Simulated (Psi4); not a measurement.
# BBrCl2 (bromodichloroborane): B2PLYP/cc-pVDZ (density fitting for correlation), part 2 of 2

Psi4 1.11. The steps go on from the part before.

### Step 3. The triplet at the same level

Input file job.json:

```json
{
  "schema_name": "qcschema_input",
  "schema_version": 1,
  "molecule": {
    "schema_name": "qcschema_molecule",
    "schema_version": 2,
    "symbols": ["Cl", "B", "Cl", "Br"],
    "geometry": [1.10000958, 1.2585576, 2.85499823, 0.07029781, -0.07199857, 0.04176295, 0.83960532, -3.17322811, -0.69088387, -1.90503291, 1.87290756, -2.24423875],
    "molecular_charge": 0,
    "molecular_multiplicity": 3,
    "fix_symmetry": "c1"
  },
  "driver": "energy",
  "model": {
    "method": "b2plyp",
    "basis": "cc-pVDZ"
  },
  "keywords": {
    "reference": "uks",
    "puream": true,
    "e_convergence": 1e-09,
    "d_convergence": 1e-08,
    "scf_type": "pk",
    "dft_radial_points": 99,
    "dft_spherical_points": 590,
    "num_frozen_docc": 20,
    "maxiter": 200
  }
}
```

Launch:

```bash
psi4 --qcschema job.json -n 1 --memory 1600MB
```

stdout:

```text
Psi4 1.11 release

   => Loading Basis Set <=

    Name: CC-PVDZ
    Role: ORBITAL
    Keyword: BASIS

         ---------------------------------------------------------
                                   SCF
                              UKS Reference
                        1 Threads,   1525 MiB Core
         ---------------------------------------------------------

  ==> Geometry <==

    Molecular point group: c1
    Full point group: C1

    Geometry (in Bohr), charge = 0, multiplicity = 3:

       Center              X                  Y                   Z               Mass
    ------------   -----------------  -----------------  -----------------  -----------------
         CL           1.611327344813     0.757759480135     3.486624877519    34.968852682000
         B            0.581615574813    -0.572796689865     0.673389597519    11.009305360000
         CL           1.350923084813    -3.674026229865    -0.059257222481    34.968852682000
         BR          -1.393715145187     1.372109440135    -1.612612102481    78.918337600000

  Running in c1 symmetry.

  Rotational constants: A =      0.10666  B =      0.05862  C =      0.03783 [cm^-1]
  Rotational constants: A =   3197.46356  B =   1757.39795  C =   1134.08133 [MHz]
  Nuclear repulsion =  351.409228964059366

  Charge       = 0
  Multiplicity = 3
  Electrons    = 74
  Nalpha       = 38
  Nbeta        = 36

  ==> Algorithm <==

  SCF Algorithm Type is PK.
  DIIS enabled.
  MOM disabled.
  Fractional occupation disabled.
  Guess Type is SAD.
  Energy threshold   = 1.00e-09
  Density threshold  = 1.00e-08
  Integral threshold = 1.00e-12

  ==> Primary Basis <==

  Basis Set: CC-PVDZ
    Blend: CC-PVDZ
    Number of shells: 33
    Number of basis functions: 77
    Number of Cartesian functions: 82
    Spherical Harmonics?: true
    Max angular momentum: 2

  ==> DFT Potential <==

   => LibXC <=

    Version 7.1.2

   => Composite Functional: B2PLYP <=

    B2PLYP Double Hybrid Exchange-Correlation Functional

    Deriv               =              1
    GGA                 =           TRUE
    Meta                =          FALSE

    Exchange Hybrid     =           TRUE
    MP2 Hybrid          =           TRUE

   => Exchange Functionals <=

    0.4700     XC_GGA_X_B88

   => Exact (HF) Exchange <=

    0.5300               HF

   => Correlation Functionals <=

    0.7300     XC_GGA_C_LYP

   => MP2 Correlation <=

    0.2700       MP2

   => LibXC Density Thresholds  <==

    XC_GGA_C_LYP:  1.00E-14
    XC_GGA_X_B88:  1.00E-15

   => Molecular Quadrature <=

    Radial Scheme          =       TREUTLER
    Pruning Scheme         =           NONE
    Nuclear Scheme         =       TREUTLER

    Blocking Scheme        =         OCTREE
    BS radius alpha        =              1
    Pruning alpha          =              1
    Radial Points          =             99
    Spherical Points       =            590
    Total Points           =         214655
    Total Blocks           =           1647
    Max Points             =            256
    Max Functions          =             77
    Weights Tolerance      =       1.00E-15

  ==> Integral Setup <==

  Using in-core PK algorithm.
   Calculation information:
      Number of atoms:                   4
      Number of AO shells:              33
      Number of primitives:            212
      Number of atomic orbitals:        82
      Number of basis functions:        77

      Integral cutoff                 1.00e-12
      Number of threads:                 1

  Performing in-core PK
  Using 9021012 doubles for integral storage.
  We computed 150826 shell quartets total.
  Whereas there are 157641 unique shell quartets.

  ==> DiskJK: Disk-Based J/K Matrices <==

    J tasked:                  Yes
    K tasked:                  Yes
    wK tasked:                  No
    Memory [MiB]:              719
    Schwarz Cutoff:          1E-12

  Cached 100.0% of DFT collocation blocks in 0.414 [GiB].

  Minimum eigenvalue in the overlap matrix is 9.9155954447E-03.
  Reciprocal condition number of the overlap matrix is 2.7831212086E-03.
    Using symmetric orthogonalization.

  ==> Pre-Iterations <==

  SCF Guess: Superposition of Atomic Densities via on-the-fly atomic UHF (no occupation information).

   -------------------------
    Irrep   Nso     Nmo
   -------------------------
     A         77      77
   -------------------------
    Total      77      77
   -------------------------

  ==> Iterations <==

                        Total Energy        Delta E     RMS |[F,P]|

   @UKS iter SAD: -3517.10947543658449   -3.51711e+03   0.00000e+00
   @UKS iter   1: -3518.26810620916103   -1.15863e+00   7.13940e-03 ADIIS/DIIS
   @UKS iter   2: -3518.30390534521621   -3.57991e-02   5.23798e-03 ADIIS/DIIS
   @UKS iter   3: -3518.38188469500028   -7.79793e-02   1.40803e-03 ADIIS/DIIS
   @UKS iter   4: -3518.39101282786714   -9.12813e-03   3.61005e-04 ADIIS/DIIS
   @UKS iter   5: -3518.39180693011076   -7.94102e-04   2.19901e-04 ADIIS/DIIS
   @UKS iter   6: -3518.39217542085862   -3.68491e-04   1.73484e-04 ADIIS/DIIS
   @UKS iter   7: -3518.39251236054861   -3.36940e-04   1.22517e-04 ADIIS/DIIS
   @UKS iter   8: -3518.39290237235855   -3.90012e-04   5.36326e-05 DIIS
   @UKS iter   9: -3518.39298608477975   -8.37124e-05   1.34343e-05 DIIS
   @UKS iter  10: -3518.39299074017708   -4.65540e-06   4.57274e-06 DIIS
   @UKS iter  11: -3518.39299113161178   -3.91435e-07   9.31659e-07 DIIS
   @UKS iter  12: -3518.39299113963989   -8.02811e-09   2.60613e-07 DIIS
   @UKS iter  13: -3518.39299114049527   -8.55380e-10   1.05582e-07 DIIS
   @UKS iter  14: -3518.39299114061623   -1.20963e-10   8.38967e-08 DIIS
   @UKS iter  15: -3518.39299114067444   -5.82077e-11   1.88265e-08 DIIS
   @UKS iter  16: -3518.39299114067717   -2.72848e-12   1.43674e-08 DIIS
   @UKS iter  17: -3518.39299114067899   -1.81899e-12   5.10190e-09 DIIS
  Energy and wave function converged.

  ==> Post-Iterations <==

   Electrons on quadrature grid:
      Nalpha   =   38.0000001403 ; deviation = 1.403e-07
      Nbeta    =   36.0000001242 ; deviation = 1.242e-07
      Ntotal   =   74.0000002645 ; deviation = 2.645e-07

   @Spin Contamination Metric:   1.253516122E-02
   @S^2 Expected:                2.000000000E+00
   @S^2 Observed:                2.012535161E+00
   @S   Expected:                1.000000000E+00
   @S   Observed:                1.000000000E+00

    Orbital Energies [Eh]
    ---------------------

    Alpha Occupied:

       1A   -485.982730     2A   -102.929868     3A   -102.929843
       4A    -63.733196     5A    -57.360139     6A    -57.355599
       7A    -57.354639     8A     -9.926872     9A     -9.926829
      10A     -9.279302    11A     -7.564961    12A     -7.564935
      13A     -7.562946    14A     -7.562924    15A     -7.560149
      16A     -7.560128    17A     -7.165993    18A     -7.021782
      19A     -7.010295    20A     -7.004368    21A     -2.974552
      22A     -2.973021    23A     -2.967308    24A     -2.960488
      25A     -2.959670    26A     -1.001334    27A     -0.958163
      28A     -0.947225    29A     -0.597829    30A     -0.510622
      31A     -0.506467    32A     -0.471280    33A     -0.442398
      34A     -0.413582    35A     -0.406433    36A     -0.394347
      37A     -0.382325    38A     -0.160025

    Alpha Virtual:

      39A      0.079670    40A      0.183945    41A      0.193286
      42A      0.281471    43A      0.311649    44A      0.330144
      45A      0.349492    46A      0.461095    47A      0.468805
      48A      0.482530    49A      0.519378    50A      0.528948
      51A      0.543172    52A      0.557703    53A      0.589429
      54A      0.593388    55A      0.615682    56A      0.633409
      57A      0.677207    58A      0.683072    59A      0.733987
      60A      0.787469    61A      0.792819    62A      0.805222
      63A      0.815220    64A      0.822099    65A      0.936208
      66A      0.942056    67A      0.944448    68A      0.992951
      69A      1.001498    70A      1.037649    71A      1.191481
      72A      1.243604    73A      1.261966    74A      1.428761
      75A      1.475280    76A      1.539493    77A      1.556947

    Beta Occupied:

       1A   -485.980176     2A   -102.927523     3A   -102.927499
       4A    -63.731537     5A    -57.354790     6A    -57.353653
       7A    -57.353126     8A     -9.924558     9A     -9.924518
      10A     -9.274591    11A     -7.563154    12A     -7.563134
      13A     -7.557128    14A     -7.557108    15A     -7.556356
      16A     -7.556335    17A     -7.152549    18A     -7.009007
      19A     -7.007905    20A     -7.001526    21A     -2.968227
      22A     -2.967737    23A     -2.961374    24A     -2.958857
      25A     -2.957742    26A     -0.973538    27A     -0.929040
      28A     -0.918250    29A     -0.563938    30A     -0.491242
      31A     -0.478902    32A     -0.434778    33A     -0.391097
      34A     -0.374366    35A     -0.368846    36A     -0.359394

    Beta Virtual:

      37A     -0.225734    38A      0.065043    39A      0.123179
      40A      0.202718    41A      0.210135    42A      0.291405
      43A      0.318973    44A      0.341642    45A      0.405162
      46A      0.477452    47A      0.478051    48A      0.502286
      49A      0.553442    50A      0.556571    51A      0.576052
      52A      0.585905    53A      0.608834    54A      0.609620
      55A      0.629140    56A      0.647911    57A      0.690710
      58A      0.704655    59A      0.750954    60A      0.808841
      61A      0.811246    62A      0.824053    63A      0.838266
      64A      0.840940    65A      0.954420    66A      0.957064
      67A      0.958223    68A      0.999346    69A      1.011163
      70A      1.077175    71A      1.220342    72A      1.262892
      73A      1.290088    74A      1.437045    75A      1.485647
      76A      1.552333    77A      1.568566

    Final Occupation by Irrep:
              A
    DOCC [    36 ]
    SOCC [     2 ]
    NA   [    38 ]
    NB   [    36 ]

  @UKS Final Energy: -3518.39299114067899

   => Energetics <=

    Nuclear Repulsion Energy =            351.4092289640593663
    One-Electron Energy =               -5584.7017597287194803
    Two-Electron Energy =                1787.1693248507888256
    DFT Exchange-Correlation Energy =     -72.2697852268073007
    Empirical Dispersion Energy =           0.0000000000000000
    VV10 Nonlocal Energy =                  0.0000000000000000
    Total Energy =                      -3518.3929911406785322

  UHF NO Occupations:
  HONO-2 :   36  A 1.9980227
  HONO-1 :   37  A 1.0000000
  HONO-0 :   38  A 1.0000000
  LUNO+0 :   39  A 0.0019773
  LUNO+1 :   40  A 0.0017041
  LUNO+2 :   41  A 0.0007933
  LUNO+3 :   42  A 0.0006425

Computation Completed

Properties will be evaluated at   0.000000,   0.000000,   0.000000 [a0]

Properties computed using the SCF density matrix

 Multipole Moments:

 ------------------------------------------------------------------------------------
     Multipole            Electronic (a.u.)      Nuclear  (a.u.)        Total (a.u.)
 ------------------------------------------------------------------------------------

 L = 1.  Multiply by 2.5417464519 to convert [e a0] to [Debye]
 Dipole X            :         -5.0744231            4.4863051           -0.5881180
 Dipole Y            :          4.9958394           -4.4166878            0.5791516
 Dipole Z            :         -5.8716237            5.1907745           -0.6808491
 Magnitude           :                                                    1.0699789

 ------------------------------------------------------------------------------------

	total time  =         42 seconds =       0.70 minutes

   => Loading Basis Set <=

    Name: (CC-PVDZ AUX)
    Role: RIFIT
    Keyword: DF_BASIS_MP2

	 --------------------------------------------------------
	                          DF-MP2
	      2nd-Order Density-Fitted Moller-Plesset Theory
	              UMP2 Wavefunction,   1 Threads

	 --------------------------------------------------------

	 --------------------------------------------------------
	                 NBF =    77, NAUX =   322
	 --------------------------------------------------------
	   CLASS    FOCC     OCC    AOCC    AVIR     VIR    FVIR
	   ALPHA      20      38      18      39      39       0
	    BETA      20      36      16      41      41       0
	 --------------------------------------------------------

	-----------------------------------------------------------
	 ==================> DF-MP2 Energies <====================
	-----------------------------------------------------------
	 Reference Energy          =   -3518.3929911406789870 [Eh]
	 Singles Energy            =      -0.0000000000000000 [Eh]
	 Same-Spin Energy          =      -0.1733231191958392 [Eh]
	 Opposite-Spin Energy      =      -0.4179805753451257 [Eh]
	 Correlation Energy        =      -0.5913036945409649 [Eh]
	 Total Energy              =   -3518.9842948352197709 [Eh]
	-----------------------------------------------------------
	 ================> DF-SCS-MP2 Energies <==================
	-----------------------------------------------------------
	 SCS Same-Spin Scale       =       0.3333333333333333 [-]
	 SCS Opposite-Spin Scale   =       1.2000000000000000 [-]
	 SCS Same-Spin Energy      =      -0.0577743730652797 [Eh]
	 SCS Opposite-Spin Energy  =      -0.5015766904141508 [Eh]
	 SCS Correlation Energy    =      -0.5593510634794305 [Eh]
	 SCS Total Energy          =   -3518.9523422041584126 [Eh]
	-----------------------------------------------------------

    B2PLYP Energy Summary
    ---------------------
    DFT Reference Energy                  = -3518.3929911406789870
    Scaled MP2 Correlation                =    -0.1596519975260605
    @Final double-hybrid DFT total energy = -3518.5526431382049850

	total time  =          0 seconds =       0.00 minutes

    Psi4 run time: 0:00:42.64
```

The result, in JSON:

```text
{
 "driver": "energy",
 "model": {
  "method": "b2plyp",
  "basis": "cc-pVDZ"
 },
 "success": true,
 "return_result": -3518.552643138205,
 "properties": {
  "calcinfo_nbasis": 77,
  "calcinfo_nmo": 77,
  "calcinfo_nalpha": 38,
  "calcinfo_nbeta": 36,
  "calcinfo_natom": 4,
  "nuclear_repulsion_energy": 351.40922896405937,
  "return_energy": -3518.552643138205,
  "scf_one_electron_energy": -5584.7017597287195,
  "scf_two_electron_energy": 1787.1693248507888,
  "scf_xc_energy": -72.2697852268073,
  "scf_dipole_moment": [-0.5881180061679281, 0.5791515858250884, -0.6808491314838223],
  "scf_total_energy": -3518.392991140679,
  "scf_iterations": 17
 }
}
```

Run time: 44 s. Hardware: 1 thread of Intel Xeon Platinum 8259CL at 2.50GHz (Skylake/Cascade Lake), shared host; peak memory 0.94 GiB.

### Step 4. Results

What follows sums up all 2 parts.

Level: B2PLYP/cc-pVDZ (density fitting for correlation), 20 core orbitals frozen.

| quantity | value |
| --- | --- |
| singlet: total energy | -3518.75799 Eh |
| singlet: HOMO energy (SCF part's orbitals) | -9.66 eV |
| singlet: LUMO energy (SCF part's orbitals) | -0.20 eV |
| singlet: HOMO–LUMO gap (SCF part's orbitals) | 9.47 eV |
| triplet: total energy | -3518.55264 Eh |
| triplet: HOMO energy (SCF part's orbitals) (highest over α and β) | -4.35 eV |
| triplet: ⟨S²⟩ | 2.013 |
| vertical energy of the triplet above the singlet | 5.588 eV |

At this shape the triplet lies 5.59 eV (129 kcal/mol) above the singlet.
